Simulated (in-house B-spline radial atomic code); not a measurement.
**Fr: excited configurations**

How much energy does it take to promote electrons of Fr to other shells? Each configuration is solved by itself and compared with the reference.

Program: in-house B-spline radial atomic code version 1. Level of theory: scalar-relativistic (spin-free one-electron X2C) HSE06, spin-polarised, spherical density, exact exchange averaged over the configuration, Fermi nucleus, basis-set limit. These are calculated values, not measurements, unless marked.

### 1 The atom as given

* element: francium (Z = 87)
* charge: 0
* electrons: 87
* configuration: [Rn] 7s1
* Hamiltonian: scalar-relativistic (X2C)
* nucleus: Fermi, rms radius 5.695 fm

The outer shells:

[Rn] 7s1
```
[Rn] core
7s [↑ ]
```

Where spins are not typed, each open shell is filled with up spins first.

The run's settings:

```ini
Z = 87
electrons = 87.0
configuration = [Rn] 7s1
hamiltonian = x2c
method = hse06
spin_polarised = True
nucleus = fermi
rms_radius = 5.6951
mass_number = 223
atomic_mass = 223.019734241
speed_of_light = 137.035999084
exact_exchange = averaged over the configuration
```

The reference is known from an earlier run: -24264.788341 hartree in all. Up to eight levels, counted from the top:

```csv
orbital,occupation,energy (eV),<r> (bohr)
5p down,3,-149.92,0.8463
5d up,5,-60.124,1.035
5d down,5,-60.110,1.035
6s up,1,-30.115,1.778
6s down,1,-30.064,1.777
6p up,3,-13.228,2.263
6p down,3,-13.134,2.244
7s up,1,-2.475,5.489
```

### 2 Run with [Kr] 4d10 4f14 5s2 5p5 5d10 6s2 6p6 7s2

Changes to the settings of step 1:

```diff
@@ -2,3 +2,3 @@
 electrons = 87.0
-configuration = [Rn] 7s1
+configuration = [Kr] 4d10 4f14 5s2 5p5 5d10 6s2 6p6 7s2
 hamiltonian = x2c
```

Command:

```bash
python run_scf.py task.json out
```

task.json lists these runs, among others, and the program works through them in turn.

Results of the run (chosen fields of its result record, rounded):

```text
{
  "status": "converged",
  "scf [iteration, energy, orbital gradient]": [
    [1, -24257.9121138, 1.14],
    [2, -24259.0432554, 0.0996],
    [3, -24259.2596908, 0.0327],
    [4, -24259.2755061, 0.0141],
    [5, -24259.2767233, 0.0026],
    [6, -24259.2769588, 0.000934],
    [7, -24259.2769777, 7.3e-05],
    [8, -24259.2769779, 2.33e-05],
    [9, -24259.2769779, 5.42e-06],
    [10, -24259.2769779, 6.73e-07]
  ],
  "energy [hartree]": {"total": -24259.2769779, "kinetic": 28920.5575297, "nuclear": -61928.8823957, "coulomb": 9186.39667605, "exact_exchange": -106.276996981, "xc": -331.071790982},
  "orbitals [hartree, bohr; first row names the columns]": [
    ["name", "occ", "eps", "<r>"],
    ["1s up", 1.0, -3716.3831, 0.013893],
    ["1s down", 1.0, -3716.3732, 0.013893],
    ["2s up", 1.0, -681.69667, 0.061245],
    ["2s down", 1.0, -681.69106, 0.061245],
    ["2p up", 3.0, -580.17023, 0.056429],
    ["2p down", 3.0, -580.16075, 0.05643],
    ["3s up", 1.0, -169.32438, 0.15977],
    ["3s down", 1.0, -169.31689, 0.15977],
    ["3p up", 3.0, -140.44609, 0.16238],
    ["3p down", 3.0, -140.43657, 0.16238],
    ["3d up", 5.0, -111.49527, 0.14835],
    ["3d down", 5.0, -111.48841, 0.14835],
    ["4s up", 1.0, -41.768946, 0.35],
    ["4s down", 1.0, -41.753698, 0.35002],
    ["4p up", 3.0, -32.212467, 0.37339],
    ["4p down", 3.0, -32.196006, 0.37348],
    ["4d up", 5.0, -21.350217, 0.39101],
    ["4d down", 5.0, -21.336992, 0.39087],
    ["4f up", 7.0, -9.764482, 0.39673],
    ["4f down", 7.0, -9.7514528, 0.39639],
    ["5s up", 1.0, -8.8550055, 0.74897],
    ["5s down", 1.0, -8.7588862, 0.74891],
    ["5p up", 3.0, -5.964557, 0.83921],
    ["5p down", 2.0, -5.9028018, 0.84165],
    ["5d up", 5.0, -2.6059108, 1.0129],
    ["5d down", 5.0, -2.551016, 1.0179],
    ["6s up", 1.0, -1.3314101, 1.709],
    ["6s down", 1.0, -1.3233352, 1.7139],
    ["6p up", 3.0, -0.64933238, 2.1121],
    ["6p down", 3.0, -0.64430537, 2.118],
    ["7s up", 1.0, -0.12594583, 4.8095],
    ["7s down", 1.0, -0.12533011, 4.8223]
  ],
  "sum_r [bohr^k]": {"-1": 745.2709, "1": 57.26602, "2": 112.2119},
  "energy_minus_base [hartree]": 5.51136308
}
```

Run time: 1.6 s. Hardware: 1 thread, shared host.

energy_minus_base is the energy less that of the reference run.

### 3 Run with [Rn] 8d1

Changes to the settings of step 2:

```diff
@@ -2,3 +2,3 @@
 electrons = 87.0
-configuration = [Kr] 4d10 4f14 5s2 5p5 5d10 6s2 6p6 7s2
+configuration = [Rn] 8d1
 hamiltonian = x2c
```

Result record:

```text
{
  "status": "converged",
  "scf [iteration, energy, orbital gradient]": [
    [1, -24263.5461991, 1.14],
    [2, -24264.4061738, 0.137],
    [3, -24264.6620861, 0.0317],
    [4, -24264.6681289, 0.014],
    [5, -24264.6691896, 0.0019],
    [6, -24264.6693857, 0.000595],
    [7, -24264.6694374, 0.000103],
    [8, -24264.6694653, 5.84e-05],
    [9, -24264.6694759, 2.03e-05],
    [10, -24264.6694764, 1.32e-05],
    [11, -24264.6694768, 5.45e-06],
    [12, -24264.6694769, 3.3e-06],
    [13, -24264.6694769, 1.55e-06],
    [14, -24264.6694769, 3.68e-07]
  ],
  "energy [hartree]": {"total": -24264.6694769, "kinetic": 28926.5060504, "nuclear": -61968.1597713, "coulomb": 9215.26303211, "exact_exchange": -106.682749674, "xc": -331.596038458},
  "orbitals [hartree, bohr; first row names the columns]": [
    ["name", "occ", "eps", "<r>"],
    ["1s up", 1.0, -3715.9268, 0.013893],
    ["1s down", 1.0, -3715.9268, 0.013893],
    ["2s up", 1.0, -681.27516, 0.061246],
    ["2s down", 1.0, -681.27515, 0.061246],
    ["2p up", 3.0, -579.74485, 0.05643],
    ["2p down", 3.0, -579.74484, 0.05643],
    ["3s up", 1.0, -168.91957, 0.15977],
    ["3s down", 1.0, -168.91956, 0.15977],
    ["3p up", 3.0, -140.04088, 0.16238],
    ["3p down", 3.0, -140.04087, 0.16238],
    ["3d up", 5.0, -111.0902, 0.14836],
    ["3d down", 5.0, -111.09019, 0.14836],
    ["4s up", 1.0, -41.374734, 0.35006],
    ["4s down", 1.0, -41.374725, 0.35006],
    ["4p up", 3.0, -31.820294, 0.37347],
    ["4p down", 3.0, -31.820285, 0.37347],
    ["4d up", 5.0, -20.959963, 0.39115],
    ["4d down", 5.0, -20.959949, 0.39115],
    ["5s up", 1.0, -8.5138275, 0.75261],
    ["5s down", 1.0, -8.5137829, 0.75261],
    ["5p up", 3.0, -5.6524505, 0.84623],
    ["5p down", 3.0, -5.6524047, 0.84623],
    ["4f up", 7.0, -9.3767333, 0.39718],
    ["4f down", 7.0, -9.3767221, 0.39718],
    ["5d up", 5.0, -2.3517573, 1.0347],
    ["5d down", 5.0, -2.3517165, 1.0347],
    ["6s up", 1.0, -1.2477218, 1.7767],
    ["6s down", 1.0, -1.2475005, 1.7764],
    ["6p up", 3.0, -0.62462648, 2.2314],
    ["6p down", 3.0, -0.62412711, 2.231],
    ["8d up", 1.0, -0.019123404, 24.854]
  ],
  "sum_r [bohr^k]": {"-1": 745.7189, "1": 74.40294, "2": 751.5926},
  "energy_minus_base [hartree]": 0.118864038
}
```

It took 8.3 s on 1 thread, shared host.

### 4 Configuration [Kr] 4d10 4f14 5s2 5p5 5d10 6s2 6p6 7s1 8f1

Changes to the settings of step 3:

```diff
@@ -2,3 +2,3 @@
 electrons = 87.0
-configuration = [Rn] 8d1
+configuration = [Kr] 4d10 4f14 5s2 5p5 5d10 6s2 6p6 7s1 8f1
 hamiltonian = x2c
```

Result record:

```text
{
  "status": "converged",
  "scf [iteration, energy, orbital gradient]": [
    [1, -24257.7095226, 1.14],
    [2, -24258.9216161, 0.0998],
    [3, -24259.0900838, 0.0326],
    [4, -24259.1018546, 0.0142],
    [5, -24259.1037594, 0.00303],
    [6, -24259.1039166, 0.000815],
    [7, -24259.1043646, 0.000146],
    [8, -24259.1046016, 0.000154],
    [9, -24259.1047256, 0.00016],
    [10, -24259.1047964, 0.000159],
    [11, -24259.1048597, 9.51e-05],
    [12, -24259.1049293, 0.000143],
    [13, -24259.1049306, 0.000285],
    [14, -24259.1049376, 0.000254],
    [15, -24259.1049686, 0.000204],
    [16, -24259.104996, 0.000101],
    [17, -24259.1049965, 8.04e-05],
    [18, -24259.1050003, 1.48e-05],
    [19, -24259.1050002, 4.91e-06],
    [20, -24259.1050001, 1.7e-05],
    [21, -24259.1050002, 1.71e-06],
    [22, -24259.1050003, 2.66e-06],
    [23, -24259.1050003, 1.07e-06],
    [24, -24259.1050003, 6.95e-07]
  ],
  "energy [hartree]": {"total": -24259.1050003, "kinetic": 28920.3409378, "nuclear": -61914.212771, "coulomb": 9172.01375657, "exact_exchange": -106.267138191, "xc": -330.979785388},
  "orbitals [hartree, bohr; first row names the columns]": [
    ["name", "occ", "eps", "<r>"],
    ["1s up", 1.0, -3716.5508, 0.013893],
    ["1s down", 1.0, -3716.5405, 0.013893],
    ["2s up", 1.0, -681.86384, 0.061245],
    ["2s down", 1.0, -681.85793, 0.061245],
    ["2p up", 3.0, -580.33735, 0.056429],
    ["2p down", 3.0, -580.32775, 0.05643],
    ["3s up", 1.0, -169.49128, 0.15977],
    ["3s down", 1.0, -169.48341, 0.15977],
    ["3p up", 3.0, -140.61296, 0.16238],
    ["3p down", 3.0, -140.60322, 0.16238],
    ["3d up", 5.0, -111.66213, 0.14835],
    ["3d down", 5.0, -111.6551, 0.14835],
    ["4s up", 1.0, -41.935842, 0.35],
    ["4s down", 1.0, -41.920036, 0.35002],
    ["4p up", 3.0, -32.379298, 0.37339],
    ["4p down", 3.0, -32.362515, 0.37348],
    ["4d up", 5.0, -21.517027, 0.391],
    ["4d down", 5.0, -21.50349, 0.39086],
    ["4f up", 7.0, -9.9312772, 0.39673],
    ["4f down", 7.0, -9.9179251, 0.39639],
    ["5s up", 1.0, -9.0217976, 0.74897],
    ["5s down", 1.0, -8.9244573, 0.74892],
    ["5p up", 3.0, -6.1312619, 0.83923],
    ["5p down", 2.0, -6.0685397, 0.84159],
    ["5d up", 5.0, -2.7727629, 1.0129],
    ["5d down", 5.0, -2.7163344, 1.0178],
    ["6s up", 1.0, -1.4992234, 1.7089],
    ["6s down", 1.0, -1.4868041, 1.7136],
    ["6p up", 3.0, -0.81696612, 2.1088],
    ["6p down", 3.0, -0.80616963, 2.0985],
    ["7s up", 1.0, -0.26391105, 4.3748],
    ["8f up", 1.0, -0.010861168, 45.459]
  ],
  "sum_r [bohr^k]": {"-1": 745.1019, "1": 97.39901, "2": 2459.44},
  "energy_minus_base [hartree]": 5.6833407
}
```

It took 23 s on 1 thread, shared host.

### 5 Run with [Xe] 4f14 5d9 6s2 6p6 7s1 8s1

Changes to the settings of step 4:

```diff
@@ -2,3 +2,3 @@
 electrons = 87.0
-configuration = [Kr] 4d10 4f14 5s2 5p5 5d10 6s2 6p6 7s1 8f1
+configuration = [Xe] 4f14 5d9 6s2 6p6 7s1 8s1
 hamiltonian = x2c
```

Result record:

```text
{
  "status": "converged",
  "scf [iteration, energy, orbital gradient]": [
    [1, -24261.0923487, 1.14],
    [2, -24262.276696, 0.109],
    [3, -24262.4714355, 0.0325],
    [4, -24262.4849556, 0.0141],
    [5, -24262.4863921, 0.00236],
    [6, -24262.4865926, 0.00076],
    [7, -24262.4866079, 0.000238],
    [8, -24262.4866089, 6.14e-05],
    [9, -24262.486609, 1.9e-05],
    [10, -24262.486609, 5.36e-06],
    [11, -24262.486609, 6.05e-07]
  ],
  "energy [hartree]": {"total": -24262.486609, "kinetic": 28925.0126912, "nuclear": -61934.8576696, "coulomb": 9184.9296915, "exact_exchange": -106.426202709, "xc": -331.145119384},
  "orbitals [hartree, bohr; first row names the columns]": [
    ["name", "occ", "eps", "<r>"],
    ["1s up", 1.0, -3716.32, 0.013893],
    ["1s down", 1.0, -3716.3194, 0.013893],
    ["2s up", 1.0, -681.6843, 0.061246],
    ["2s down", 1.0, -681.67648, 0.061246],
    ["2p up", 3.0, -580.15331, 0.05643],
    ["2p down", 3.0, -580.14628, 0.05643],
    ["3s up", 1.0, -169.31802, 0.15977],
    ["3s down", 1.0, -169.31464, 0.15977],
    ["3p up", 3.0, -140.43912, 0.16238],
    ["3p down", 3.0, -140.43552, 0.16238],
    ["3d up", 5.0, -111.49132, 0.14835],
    ["3d down", 5.0, -111.48489, 0.14835],
    ["4s up", 1.0, -41.765779, 0.35002],
    ["4s down", 1.0, -41.757512, 0.35004],
    ["4p up", 3.0, -32.209653, 0.37343],
    ["4p down", 3.0, -32.202085, 0.37343],
    ["4d up", 5.0, -21.348891, 0.39107],
    ["4d down", 5.0, -21.339017, 0.39116],
    ["5s up", 1.0, -8.8842191, 0.75055],
    ["5s down", 1.0, -8.8396429, 0.74984],
    ["5p up", 3.0, -6.006496, 0.84188],
    ["5p down", 3.0, -5.9516176, 0.84135],
    ["4f up", 7.0, -9.7644293, 0.39697],
    ["4f down", 7.0, -9.7560146, 0.39677],
    ["5d up", 5.0, -2.6680893, 1.0187],
    ["5d down", 4.0, -2.6274811, 1.0203],
    ["6s up", 1.0, -1.4290935, 1.7133],
    ["6s down", 1.0, -1.4112644, 1.7204],
    ["6p up", 3.0, -0.749419, 2.1149],
    ["6p down", 3.0, -0.737379, 2.1067],
    ["7s up", 1.0, -0.1998189, 4.4079],
    ["8s up", 1.0, -0.047536356, 10.923]
  ],
  "sum_r [bohr^k]": {"-1": 745.3383, "1": 62.82761, "2": 211.9525},
  "energy_minus_base [hartree]": 2.30173192
}
```

Run time: 4 s. Hardware: 1 thread, shared host.

### 6 Configuration [Xe] 4f14 5d9 6s2 6p6 6f1 7s1

Changes to the settings of step 5:

```diff
@@ -2,3 +2,3 @@
 electrons = 87.0
-configuration = [Xe] 4f14 5d9 6s2 6p6 7s1 8s1
+configuration = [Xe] 4f14 5d9 6s2 6p6 6f1 7s1
 hamiltonian = x2c
```

Result record:

```text
{
  "status": "converged",
  "scf [iteration, energy, orbital gradient]": [
    [1, -24261.0334365, 1.14],
    [2, -24262.2140285, 0.109],
    [3, -24262.426196, 0.0325],
    [4, -24262.4350607, 0.0141],
    [5, -24262.4363541, 0.00596],
    [6, -24262.4394543, 0.00273],
    [7, -24262.4404301, 0.000606],
    [8, -24262.4404233, 0.00101],
    [9, -24262.4403811, 0.00106],
    [10, -24262.4402426, 0.00137],
    [11, -24262.4406158, 0.000444],
    [12, -24262.4405395, 0.000626],
    [13, -24262.4405145, 0.000562],
    [14, -24262.4405534, 0.000179],
    [15, -24262.4405618, 5.05e-05],
    [16, -24262.4405625, 1.68e-05],
    [17, -24262.4405624, 2.65e-05],
    [18, -24262.4405625, 1.71e-05],
    [19, -24262.4405626, 1.17e-06],
    [20, -24262.4405626, 7.4e-06],
    [21, -24262.4405626, 9.67e-07],
    [22, -24262.4405626, 4.81e-08]
  ],
  "energy [hartree]": {"total": -24262.4405626, "kinetic": 28924.9339026, "nuclear": -61932.6370763, "coulomb": 9182.82413511, "exact_exchange": -106.424336603, "xc": -331.1371874},
  "orbitals [hartree, bohr; first row names the columns]": [
    ["name", "occ", "eps", "<r>"],
    ["1s up", 1.0, -3716.345, 0.013893],
    ["1s down", 1.0, -3716.3445, 0.013893],
    ["2s up", 1.0, -681.70875, 0.061246],
    ["2s down", 1.0, -681.70099, 0.061246],
    ["2p up", 3.0, -580.17782, 0.05643],
    ["2p down", 3.0, -580.17083, 0.05643],
    ["3s up", 1.0, -169.34202, 0.15977],
    ["3s down", 1.0, -169.33863, 0.15977],
    ["3p up", 3.0, -140.46316, 0.16238],
    ["3p down", 3.0, -140.4595, 0.16238],
    ["3d up", 5.0, -111.51539, 0.14835],
    ["3d down", 5.0, -111.50891, 0.14835],
    ["4s up", 1.0, -41.789694, 0.35002],
    ["4s down", 1.0, -41.781471, 0.35004],
    ["4p up", 3.0, -32.233602, 0.37342],
    ["4p down", 3.0, -32.22605, 0.37343],
    ["4d up", 5.0, -21.372841, 0.39107],
    ["4d down", 5.0, -21.362977, 0.39116],
    ["5s up", 1.0, -8.907878, 0.75057],
    ["5s down", 1.0, -8.863226, 0.74984],
    ["5p up", 3.0, -6.0303462, 0.8419],
    ["5p down", 3.0, -5.975168, 0.84135],
    ["4f up", 7.0, -9.7883815, 0.39697],
    ["4f down", 7.0, -9.7799168, 0.39676],
    ["5d up", 5.0, -2.6923145, 1.0188],
    ["5d down", 4.0, -2.6511112, 1.0203],
    ["6s up", 1.0, -1.4543915, 1.7147],
    ["6s down", 1.0, -1.4360082, 1.7215],
    ["6p up", 3.0, -0.7759789, 2.1172],
    ["6p down", 3.0, -0.76325096, 2.1099],
    ["6f up", 1.0, -0.014572324, 22.93],
    ["7s up", 1.0, -0.23135133, 4.4453]
  ],
  "sum_r [bohr^k]": {"-1": 745.3126, "1": 74.89265, "2": 733.6564},
  "energy_minus_base [hartree]": 2.34777836
}
```

It took 16 s on 1 thread, shared host.

### 7 Run with [Xe] 4f14 5d10 5f1 6s1 6p6 7s1

Changes to the settings of step 6:

```diff
@@ -2,3 +2,3 @@
 electrons = 87.0
-configuration = [Xe] 4f14 5d9 6s2 6p6 6f1 7s1
+configuration = [Xe] 4f14 5d10 5f1 6s1 6p6 7s1
 hamiltonian = x2c
```

Result record:

```text
{
  "status": "converged",
  "scf [iteration, energy, orbital gradient]": [
    [1, -24262.2512243, 1.14],
    [2, -24263.1139395, 0.123],
    [3, -24263.5763871, 0.033],
    [4, -24263.5891945, 0.0135],
    [5, -24263.5910576, 0.00337],
    [6, -24263.5917156, 0.00156],
    [7, -24263.5922481, 0.000227],
    [8, -24263.5922856, 0.000202],
    [9, -24263.5923047, 3.93e-05],
    [10, -24263.59231, 1.75e-05],
    [11, -24263.5923108, 7.79e-06],
    [12, -24263.5923112, 1.92e-06],
    [13, -24263.5923112, 1.02e-06],
    [14, -24263.5923112, 2.59e-07]
  ],
  "energy [hartree]": {"total": -24263.5923112, "kinetic": 28924.8436401, "nuclear": -61948.9825539, "coulomb": 9198.50542804, "exact_exchange": -106.583387207, "xc": -331.375438306},
  "orbitals [hartree, bohr; first row names the columns]": [
    ["name", "occ", "eps", "<r>"],
    ["1s up", 1.0, -3716.1383, 0.013893],
    ["1s down", 1.0, -3716.134, 0.013893],
    ["2s up", 1.0, -681.48113, 0.061246],
    ["2s down", 1.0, -681.47853, 0.061246],
    ["2p up", 3.0, -579.95054, 0.05643],
    ["2p down", 3.0, -579.94909, 0.05643],
    ["3s up", 1.0, -169.12495, 0.15977],
    ["3s down", 1.0, -169.12178, 0.15977],
    ["3p up", 3.0, -140.24606, 0.16238],
    ["3p down", 3.0, -140.24419, 0.16238],
    ["3d up", 5.0, -111.29509, 0.14836],
    ["3d down", 5.0, -111.29376, 0.14836],
    ["4s up", 1.0, -41.579998, 0.35005],
    ["4s down", 1.0, -41.574848, 0.35007],
    ["4p up", 3.0, -32.025149, 0.37347],
    ["4p down", 3.0, -32.021864, 0.37345],
    ["4d up", 5.0, -21.164495, 0.39115],
    ["4d down", 5.0, -21.161522, 0.39112],
    ["5s up", 1.0, -8.7173, 0.75238],
    ["5s down", 1.0, -8.7052972, 0.75273],
    ["5p up", 3.0, -5.8541474, 0.84593],
    ["5p down", 3.0, -5.8455094, 0.84486],
    ["4f up", 7.0, -9.5810491, 0.39716],
    ["4f down", 7.0, -9.5782263, 0.39712],
    ["5d up", 5.0, -2.5498068, 1.0321],
    ["5d down", 5.0, -2.5353312, 1.0286],
    ["5f up", 1.0, -0.016285333, 15.065],
    ["6s up", 1.0, -1.4153293, 1.7392],
    ["6p up", 3.0, -0.75735445, 2.1471],
    ["6p down", 3.0, -0.71061021, 2.1629],
    ["7s up", 1.0, -0.22053046, 4.4235]
  ],
  "sum_r [bohr^k]": {"-1": 745.4946, "1": 66.71693, "2": 337.7008},
  "energy_minus_base [hartree]": 1.19602975
}
```

It took 4.9 s on 1 thread, shared host.

### 8 All configurations in order

| net move | configuration | 2|M_S|+1 | energy above the reference (eV) | largest <r> (bohr) |
| --- | --- | --- | --- | --- |
| 7s → 8d | [Rn] 8d1 | 2 | 3.234 | 24.9 |
| 6s → 5f | [Xe] 4f14 5d10 5f1 6s1 6p6 7s1 | 4 | 32.546 | 15.1 |
| 5d → 8s | [Xe] 4f14 5d9 6s2 6p6 7s1 8s1 | 4 | 62.633 | 10.9 |
| 5d → 6f | [Xe] 4f14 5d9 6s2 6p6 6f1 7s1 | 4 | 63.886 | 22.9 |
| 5p → 7s | [Kr] 4d10 4f14 5s2 5p5 5d10 6s2 6p6 7s2 | 2 | 149.97 | 4.82 |
| 5p → 8f | [Kr] 4d10 4f14 5s2 5p5 5d10 6s2 6p6 7s1 8f1 | 4 | 154.65 | 45.5 |

**Reading.** At the bottom stands 7s → 8d (3.234 eV), at the top 5p → 8f (154.65 eV). 5 of them lie more than 60 % above minus the reference's highest level (2.475 eV), in the range where a state can decay by emitting an electron. The reference has 2|M_S|+1 = 2; 4 of the configurations differ from it in spin. These are spherical averages at the typed spins, not spectroscopic levels.
